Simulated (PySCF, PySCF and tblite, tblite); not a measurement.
# C6H9F3O: conformers and averaged spectra, part 2 of 2

PySCF and tblite. Atoms count from 0. The steps go on from the part before.

## Step 9: Couplings, conformer 1: B3LYP/pcJ-1+pcSseg-1

Job settings and geometry (Å):

```
{"job": {"xc": "B3LYP", "basis": {"default": "pcSseg-1", "H": "pcJ-1", "F": "pcJ-1"}, "nuclei": ["H", "F", "P", "Si", "B"], "kind": "j"}, "charge": 0, "multiplicity": 1}
F      2.605310    -1.492141    -0.562677
C      2.202750    -0.259228    -0.238511
F      2.314136     0.494827    -1.341158
F      3.073249     0.221923     0.656886
C      0.794778    -0.259025     0.305190
C     -0.198731    -0.860471    -0.687554
C     -1.616373    -0.742415    -0.141051
C     -1.899692     0.687764     0.288419
O     -0.951258     1.139640     1.221566
C      0.349820     1.148350     0.711644
H      0.823290    -0.880967     1.215794
H     -0.120707    -0.310345    -1.641466
H      0.061801    -1.908046    -0.900305
H     -2.351621    -1.063415    -0.895624
H     -1.736863    -1.404428     0.732932
H     -1.904379     1.353700    -0.600494
H     -2.882960     0.773260     0.773379
H      0.423151     1.820088    -0.168596
H      1.004498     1.550179     1.497564
```

The log of the run:

```text
coarse grid: 16440 points
cycle   1  E = -608.5079683324  dE =  1.496e+00  |g| = 1.074e+00  |ddm| = 3.505e+00
cycle   2  E = -608.2374125774  dE =  2.706e-01  |g| = 1.709e+00  |ddm| = 1.951e+00
cycle   3  E = -608.7011218848  dE = -4.637e-01  |g| = 1.105e-01  |ddm| = 1.364e+00
cycle   4  E = -608.7026855605  dE = -1.564e-03  |g| = 7.060e-02  |ddm| = 1.376e-01
cycle   5  E = -608.7036333607  dE = -9.478e-04  |g| = 1.365e-02  |ddm| = 6.290e-02
cycle   6  E = -608.7036617700  dE = -2.841e-05  |g| = 4.189e-03  |ddm| = 1.121e-02
cycle   7  E = -608.7036650700  dE = -3.300e-06  |g| = 6.365e-04  |ddm| = 3.401e-03
final grid: 161616 points
cycle   8  E = -608.8027379691  dE = -1.769e-04  |g| = 9.310e-03  |ddm| = 4.509e-02
cycle   9  E = -608.8027216773  dE =  1.629e-05  |g| = 1.347e-02  |ddm| = 1.516e-02
cycle  10  E = -608.8027538253  dE = -3.215e-05  |g| = 9.220e-04  |ddm| = 9.063e-03
cycle  11  E = -608.8027539402  dE = -1.149e-07  |g| = 5.190e-04  |ddm| = 1.352e-03
cycle  12  E = -608.8027539917  dE = -5.146e-08  |g| = 1.061e-04  |ddm| = 5.539e-04
cycle  13  E = -608.8027539935  dE = -1.843e-09  |g| = 3.120e-05  |ddm| = 9.773e-05
cycle  14  E = -608.8027539937  dE = -1.792e-10  |g| = 4.412e-06  |ddm| = 2.146e-05
converged SCF energy = -608.8027539937

Indirect spin-spin couplings (Hz)
  i      j    bonds     total        FC       PSO       DSO        SD
  0 F    2 F    2     62.611    43.012   -29.664    -0.188    49.451
  0 F    3 F    2     70.344    43.827   -23.235    -0.252    50.003
  0 F   10 H    3      1.870     1.631     0.202     0.488    -0.451
  0 F   12 H    4      1.007     1.375    -1.719     1.550    -0.199
  0 F   13 H    5     -0.261    -0.165     0.550    -0.637    -0.008
  0 F   14 H    5     -0.158     0.011     0.200    -0.309    -0.060
  0 F   15 H    6      0.180     0.210     0.772    -0.770    -0.032
  0 F   17 H    4     -0.700    -0.214     0.779    -1.211    -0.053
  0 F   18 H    4     -1.806    -1.243     0.717    -1.196    -0.084
  2 F    3 F    2     57.152    41.528   -32.555    -0.185    48.363
  2 F   10 H    3     19.149    19.934     1.052    -1.887     0.050
  2 F   11 H    4      1.348     1.414    -1.547     1.741    -0.259
  2 F   14 H    5      1.633     1.786     0.846    -0.955    -0.044
  2 F   15 H    6      0.560     0.647    -0.241     0.182    -0.029
  2 F   17 H    4      1.581     1.605    -1.537     1.764    -0.251
  2 F   18 H    4      0.153    -0.131     0.703    -0.198    -0.221
  3 F   10 H    3      2.138     2.002     0.082     0.571    -0.517
  3 F   11 H    4     -1.369    -0.907     0.808    -1.240    -0.032
  3 F   12 H    4     -1.738    -1.218     0.750    -1.199    -0.071
  3 F   13 H    5      2.749     2.762     1.025    -1.107     0.068
  3 F   18 H    4      1.020     1.333    -1.709     1.608    -0.212
 10 H   11 H    3     13.575    13.880     1.908    -2.213         -
 10 H   12 H    3      4.382     4.310    -0.457     0.529         -
 10 H   13 H    4     -0.618    -0.435     1.108    -1.290         -
 10 H   15 H    5     -0.283    -0.034     1.175    -1.424         -
 10 H   17 H    3     11.778    12.110     1.881    -2.212         -
 10 H   18 H    3      5.050     4.948    -0.521     0.623         -
 11 H   12 H    2    -14.578   -14.668     1.337    -1.248         -
 11 H   13 H    3      4.850     4.839    -0.177     0.189         -
 11 H   14 H    3     14.580    14.918     2.040    -2.378         -
 11 H   16 H    4     -0.552    -0.319     1.161    -1.394         -
 11 H   18 H    4     -0.577    -0.339     1.168    -1.405         -
 12 H   13 H    3      3.142     3.220     0.170    -0.248         -
 12 H   14 H    3      4.628     4.626    -0.162     0.165         -
 12 H   15 H    4     -0.708    -0.512     1.164    -1.360         -
 12 H   16 H    4      1.594     1.803     1.397    -1.606         -
 12 H   17 H    4     -0.708    -0.507     1.171    -1.372         -
 12 H   18 H    4      2.031     2.264     1.460    -1.692         -
 13 H   14 H    2    -14.940   -14.945     1.849    -1.844         -
 13 H   15 H    3      2.506     2.502    -0.005     0.010         -
 13 H   16 H    3      1.707     1.784     0.288    -0.366         -
 13 H   17 H    5     -0.221    -0.046     0.763    -0.938         -
 13 H   18 H    5      0.503     0.789     1.483    -1.770         -
 14 H   15 H    3     13.261    13.665     2.154    -2.559         -
 14 H   16 H    3      5.230     5.251    -0.031     0.010         -
 14 H   17 H    5     -0.307    -0.044     1.234    -1.497         -
 15 H   16 H    2    -13.061   -12.959     1.657    -1.758         -
 15 H   17 H    4      0.320     0.018    -1.788     2.090         -
 15 H   18 H    4     -0.737    -0.460     1.295    -1.572         -
 16 H   17 H    4     -0.683    -0.402     1.298    -1.580         -
 17 H   18 H    2    -12.832   -12.839     1.182    -1.174         -
```

Run time: 2.3 min. Hardware: 1 thread of Arm Neoverse V2, shared host; peak memory 1.3 GiB.

In short: HOMO -7.38 eV, LUMO 1.02 eV; dipole 2.14 D.

## Step 10: Couplings, conformer 2: B3LYP/pcJ-1+pcSseg-1

Job settings and geometry (Å):

```
{"job": {"xc": "B3LYP", "basis": {"default": "pcSseg-1", "H": "pcJ-1", "F": "pcJ-1"}, "nuclei": ["H", "F", "P", "Si", "B"], "kind": "j"}, "charge": 0, "multiplicity": 1}
F      2.473241     1.537054    -0.029693
C      1.872825     0.457968     0.492269
F      1.290578     0.844763     1.630363
F      2.839524    -0.409776     0.818617
C      0.909913    -0.153890    -0.504846
C     -0.197965     0.813839    -0.935027
C     -1.310990     0.904857     0.105859
C     -1.751197    -0.486166     0.532794
O     -0.668959    -1.256329     0.990903
C      0.299140    -1.460236     0.005980
H      1.544856    -0.391077    -1.374264
H      0.224800     1.804557    -1.160386
H     -0.617717     0.430914    -1.880866
H     -0.961715     1.456985     0.991067
H     -2.171082     1.457827    -0.304278
H     -2.475893    -0.439572     1.358465
H     -2.245934    -1.002552    -0.318451
H      1.074099    -2.107907     0.439707
H     -0.137327    -1.992009    -0.865674
```

The log of the run:

```text
coarse grid: 16440 points
cycle   1  E = -608.5090645382  dE =  1.491e+00  |g| = 1.070e+00  |ddm| = 3.469e+00
cycle   2  E = -608.2575279855  dE =  2.515e-01  |g| = 1.675e+00  |ddm| = 1.932e+00
cycle   3  E = -608.7012328748  dE = -4.437e-01  |g| = 1.131e-01  |ddm| = 1.336e+00
cycle   4  E = -608.7029053549  dE = -1.672e-03  |g| = 6.977e-02  |ddm| = 1.352e-01
cycle   5  E = -608.7038336043  dE = -9.282e-04  |g| = 1.326e-02  |ddm| = 6.072e-02
cycle   6  E = -608.7038586001  dE = -2.500e-05  |g| = 4.619e-03  |ddm| = 1.153e-02
cycle   7  E = -608.7038625075  dE = -3.907e-06  |g| = 6.034e-04  |ddm| = 3.839e-03
final grid: 161616 points
cycle   8  E = -608.8003606042  dE = -1.574e-04  |g| = 8.556e-03  |ddm| = 3.133e-02
cycle   9  E = -608.8003451293  dE =  1.547e-05  |g| = 1.256e-02  |ddm| = 1.410e-02
cycle  10  E = -608.8003745540  dE = -2.942e-05  |g| = 7.977e-04  |ddm| = 8.537e-03
cycle  11  E = -608.8003746294  dE = -7.538e-08  |g| = 4.910e-04  |ddm| = 1.170e-03
cycle  12  E = -608.8003746766  dE = -4.713e-08  |g| = 8.700e-05  |ddm| = 5.181e-04
cycle  13  E = -608.8003746777  dE = -1.153e-09  |g| = 3.174e-05  |ddm| = 7.785e-05
cycle  14  E = -608.8003746779  dE = -1.660e-10  |g| = 3.312e-06  |ddm| = 2.053e-05
converged SCF energy = -608.8003746779

Indirect spin-spin couplings (Hz)
  i      j    bonds     total        FC       PSO       DSO        SD
  0 F    2 F    2     56.736    37.524   -30.204    -0.078    49.494
  0 F    3 F    2     70.046    44.754   -23.319    -0.191    48.802
  0 F   10 H    3      3.306     3.190     0.088     0.623    -0.594
  0 F   11 H    4      0.985     1.308    -1.808     1.750    -0.265
  0 F   12 H    4     -0.344     0.062     0.504    -0.757    -0.153
  0 F   13 H    5      0.382     0.072     0.308     0.160    -0.159
  0 F   14 H    5     -0.155    -0.092     0.714    -0.726    -0.051
  0 F   16 H    6      0.192     0.318     0.943    -1.043    -0.025
  0 F   17 H    4     -2.106    -1.431     0.594    -1.203    -0.065
  0 F   18 H    4      6.138     5.967     1.286    -1.251     0.136
  2 F    3 F    2     61.525    43.335   -30.159    -0.062    48.411
  2 F   10 H    3     24.556    25.510     0.821    -1.876     0.101
  2 F   11 H    4      0.434     0.150     0.277     0.204    -0.197
  2 F   13 H    5      6.224     6.739    -3.409     2.566     0.328
  2 F   14 H    5      2.277     2.323     0.519    -0.636     0.072
  2 F   15 H    6      0.161     0.421    -0.230    -0.061     0.030
  2 F   16 H    6      2.901     3.252     0.673    -0.973    -0.051
  2 F   17 H    4      0.271    -0.066     0.439     0.064    -0.167
  2 F   18 H    4     -0.402    -0.143     1.217    -1.358    -0.118
  3 F   10 H    3      2.316     2.039     0.256     0.562    -0.540
  3 F   11 H    4     -1.965    -1.188     0.519    -1.239    -0.057
  3 F   12 H    4      4.704     4.596     1.234    -1.263     0.136
  3 F   13 H    5      0.268     0.440     0.750    -0.909    -0.013
  3 F   14 H    5      1.847     2.013     1.133    -1.311     0.012
  3 F   17 H    4      1.280     1.660    -2.024     1.911    -0.267
  3 F   18 H    4      0.261     0.688     0.525    -0.802    -0.148
 10 H   11 H    3      1.976     1.998    -0.049     0.028         -
 10 H   12 H    3      6.836     6.704    -0.714     0.846         -
 10 H   13 H    4     -0.879    -0.646     1.302    -1.536         -
 10 H   14 H    4      0.479     0.667     1.291    -1.479         -
 10 H   15 H    5      0.587     0.872     1.463    -1.749         -
 10 H   16 H    5     -0.169    -0.032     0.564    -0.701         -
 10 H   17 H    3      1.267     1.237    -0.136     0.166         -
 10 H   18 H    3      4.081     3.926    -0.692     0.847         -
 11 H   12 H    2    -15.849   -15.900     1.482    -1.432         -
 11 H   13 H    3      5.173     5.138    -0.390     0.425         -
 11 H   14 H    3      2.519     2.590     0.155    -0.226         -
 11 H   15 H    4      1.661     1.871     1.389    -1.599         -
 11 H   16 H    4     -0.732    -0.537     1.162    -1.356         -
 11 H   17 H    4      2.285     2.526     1.479    -1.721         -
 11 H   18 H    4     -0.558    -0.368     1.163    -1.352         -
 12 H   13 H    3     15.180    15.513     2.003    -2.337         -
 12 H   14 H    3      5.674     5.663    -0.184     0.195         -
 12 H   15 H    4     -0.643    -0.398     1.216    -1.461         -
 12 H   17 H    4     -0.375    -0.151     1.155    -1.379         -
 13 H   14 H    2    -15.135   -15.189     1.661    -1.608         -
 13 H   15 H    3      5.633     5.612    -0.239     0.261         -
 13 H   16 H    3     13.534    13.911     2.033    -2.409         -
 13 H   18 H    5     -0.320    -0.047     1.246    -1.519         -
 14 H   15 H    3      1.588     1.660     0.255    -0.327         -
 14 H   16 H    3      2.847     2.829    -0.078     0.096         -
 14 H   17 H    5      0.661     0.952     1.496    -1.787         -
 14 H   18 H    5     -0.236    -0.057     0.772    -0.952         -
 15 H   16 H    2    -12.989   -12.894     1.607    -1.702         -
 15 H   17 H    4      0.167     0.439     1.600    -1.872         -
 15 H   18 H    4     -0.685    -0.393     1.344    -1.636         -
 16 H   17 H    4     -0.737    -0.465     1.273    -1.544         -
 16 H   18 H    4      0.439     0.155    -1.714     1.999         -
 17 H   18 H    2    -13.883   -13.849     1.324    -1.357         -
```

Wall time 2.2 min (1 thread of Arm Neoverse V2, shared host); peak memory 1.3 GiB.

This run: HOMO -7.30 eV, LUMO 0.76 eV; dipole 2.96 D.

## Step 11: Averages: properties at PBE0/pcSseg-1

Job settings and geometry (Å):

```
{"job": {"study": "conf", "smiles": "FC(F)(F)[C@@H]1CCCOC1", "search": {"seed": 8159, "n_embed": 90, "ff_keep": 14, "window": 4.0, "nmax": 5, "temps": [250, 273.15, 298.15, 323.15, 373.15], "t_ref": 298.15, "order": 0.002, "geom": true}, "level": {"nmr": {"xc": "PBE0", "basis": "pcSseg-1"}, "sp": {"xc": "PBE0", "basis": "def2-SVPD"}, "j": {"xc": "B3LYP", "basis": {"default": "pcSseg-1", "H": "pcJ-1", "F": "pcJ-1"}, "nuclei": ["H", "F", "P", "Si", "B"], "top": 4}}, "kind": "conf"}, "charge": 0, "multiplicity": 1}
F      2.605310    -1.492141    -0.562677
C      2.202750    -0.259228    -0.238511
F      2.314136     0.494827    -1.341158
F      3.073249     0.221923     0.656886
C      0.794778    -0.259025     0.305190
C     -0.198731    -0.860471    -0.687554
C     -1.616373    -0.742415    -0.141051
C     -1.899692     0.687764     0.288419
O     -0.951258     1.139640     1.221566
C      0.349820     1.148350     0.711644
H      0.823290    -0.880967     1.215794
H     -0.120707    -0.310345    -1.641466
H      0.061801    -1.908046    -0.900305
H     -2.351621    -1.063415    -0.895624
H     -1.736863    -1.404428     0.732932
H     -1.904379     1.353700    -0.600494
H     -2.882960     0.773260     0.773379
H      0.423151     1.820088    -0.168596
H      1.004498     1.550179     1.497564
```

The log of the run:

```text
conformer  sym    E(xTB)   E(DFT)   G(298.15 K)  weight  dipole/D
    1     C1      0.000    0.000    0.000   0.9613    2.277
    2     C1      1.878    1.647    1.904   0.0387    3.108

mean shielding (ppm) by class
class atoms           250 K   273.15 K   298.15 K   323.15 K   373.15 K
  0 F  0,2,3        267.021    266.962    266.893    266.821    266.671
  1 C  1              52.67      52.66     52.648     52.635     52.609
  2 C  4            142.946    142.964    142.985    143.007    143.053
  3 C  5             160.27    160.275     160.28    160.286    160.297
  4 C  6            157.906    157.929    157.956    157.984    158.042
  5 C  7            115.902    115.898    115.894    115.889    115.879
  6 O  8            296.104    296.122    296.144    296.167    296.214
  7 C  9            117.369    117.372    117.375    117.378    117.384
  8 H  10            29.424     29.428     29.432     29.436     29.446
  9 H  11            29.978     29.973     29.966     29.959     29.945
 10 H  12            29.403     29.406      29.41     29.413     29.421
 11 H  13            29.974     29.968     29.961     29.954     29.939
 12 H  14            29.788     29.792     29.797     29.802     29.813
 13 H  15            28.174     28.168      28.16     28.153     28.136
 14 H  16            27.476     27.481     27.487     27.493     27.505
 15 H  17            28.128      28.12      28.11       28.1     28.079
 16 H  18             27.25     27.256     27.263      27.27     27.285
```

Run time: 7.2 min. Hardware: 1 thread of Arm Neoverse V2, shared host. This counts the runs that the step sums up.

The search (ETKDG and KDG, MMFF94s, GFN2-xTB) embedded 90 structures, kept 6 distinct ones after the force field and 6 after xTB; 2 were carried on (window 4.0 kcal/mol at the search's own energies). Energies: PBE0/def2-SVPD with D3(BJ).

The conformers at 298 K:

```tsv
no.	group	mirror pair	ΔE xTB	ΔE DFT	ΔG	weight (%)	μ (D)	A, B, C (GHz)
1	C1	no	0.00	0.00	0.00	96.1	2.28	2.56, 0.89, 0.78
2	C1	no	1.88	1.65	1.90	3.9	3.11	2.28, 1.08, 0.96
```

Energies in kcal/mol. ΔG holds xTB vibrations and rotation, symmetry numbers and mirror pairs.

Weights (%) by temperature:

```tsv
no.	250 K	273 K	298 K	323 K	373 K
1	97.7	97.0	96.1	95.2	93.3
2	2.3	3.0	3.9	4.8	6.7
```

Other ways of weighting, at the same temperature:

```tsv
scheme	1	2	mean μ (D)
DFT free energy	96	4	2.31
DFT energy, symmetry counted	94	6	2.33
DFT energy alone	94	6	2.33
xTB energy, symmetry counted	96	4	2.31
xTB free energy	97	3	2.30
lowest conformer only	100	0	2.28
equal weights	50	50	2.69
conformers found from three starts alone	100	0	2.28
```

Shifts against references run at the same level (¹⁹F CFCl3 177.2, ¹³C TMS 184.4, ¹H TMS 31.27, ¹⁷O H2O 334.6 ppm of shielding), by class of atoms, at 298 K:

```tsv
atoms	environment	no. 1	no. 2	average
C1	CF3 carbon	131.7	133.1	131.8
C7	sp3 CH2 bonded to O	68.5	69.0	68.5
C9	sp3 CH2 bonded to O	67.0	66.7	67.0
C4	sp3 CH in a ring	41.5	39.1	41.4
C6	sp3 CH2 in a ring	26.6	23.5	26.5
C5	sp3 CH2 in a ring	24.2	23.5	24.1
H18	hydrogen on an sp3 CH2 bonded to O	4.04	3.23	4.00
H16	hydrogen on an sp3 CH2 bonded to O	3.81	3.15	3.78
H17	hydrogen on an sp3 CH2 bonded to O	3.11	4.24	3.16
H15	hydrogen on an sp3 CH2 bonded to O	3.07	3.93	3.11
H12	hydrogen on an sp3 CH2 in a ring	1.87	1.47	1.86
H10	hydrogen on an sp3 CH in a ring	1.85	1.37	1.84
H14	hydrogen on an sp3 CH2 in a ring	1.49	0.93	1.47
H13	hydrogen on an sp3 CH2 in a ring	1.28	2.06	1.31
H11	hydrogen on an sp3 CH2 in a ring	1.27	2.03	1.30
F0, F2, F3	fluorine of a CF3 group	-90.0	-82.0	-89.6
O8	ether oxygen	38.5	36.0	38.4
```

Couplings (Hz, B3LYP/pcJ-1+pcSseg-1; one pair named for each class), from conformers that hold 100 % of the weight:

```tsv
pair	bonds	no. 1	no. 2	average
F0–F2	2	63.4	62.8	63.4
H13–H14	2	-14.9	-15.1	-14.9
H11–H12	2	-14.6	-15.8	-14.6
H15–H16	2	-13.1	-13.0	-13.1
H17–H18	2	-12.8	-13.9	-12.9
H11–H14	3	14.6	2.5	14.1
H10–H11	3	13.6	2.0	13.1
H14–H15	3	13.3	1.6	12.8
H10–H17	3	11.8	1.3	11.4
F0–H10	3	7.7	10.1	7.8
H14–H16	3	5.2	2.9	5.1
H10–H18	3	5.0	4.1	5.0
H11–H13	3	4.8	5.2	4.9
H12–H18	4	2.0	0.0	1.9
H12–H16	4	1.6	0.0	1.5
H15–H18	4	-0.7	-0.7	-0.7
H12–H15	4	-0.7	-0.6	-0.7
H12–H17	4	-0.7	-0.4	-0.7
H16–H17	4	-0.7	-0.7	-0.7
H10–H13	4	-0.6	-0.9	-0.6
H11–H18	4	-0.6	-0.6	-0.6
```

Effective distances for nuclear Overhauser effects, ⟨r⁻⁶⟩^(−1/6) over all pairs of two classes (Å): H11···H12 1.77; H13···H14 1.77; H15···H16 1.78; H17···H18 1.79; H15···H17 2.43; H10···H18 2.45; H14···H16 2.46; H10···H12 2.47.

## Step 12: Outcome

The summary covers parts 1 to 2.

```
                           quantity                                                     value
                         conformers       2; the first in weight is no. 1 (C1), 96 % at 298 K
            root-mean-square dipole                                                    2.31 D
averaged ¹³C shifts (PBE0/pcSseg-1)                   131.8, 68.5, 67.0, 41.4, 26.5, 24.1 ppm
 averaged ¹H shifts (PBE0/pcSseg-1)  4.00, 3.78, 3.16, 3.11, 1.86, 1.84, 1.47, 1.31, 1.30 ppm
averaged ¹⁹F shifts (PBE0/pcSseg-1)                                                 -89.6 ppm
```

What this shows: At 298 K conformer 1 holds 96 % of the ensemble (98 % at 250 K, 93 % at 373 K). Among vicinal couplings, H11–H14 differs most between the conformers listed (14.6 for no. 1, 2.5 for no. 2; average 14.1 Hz).
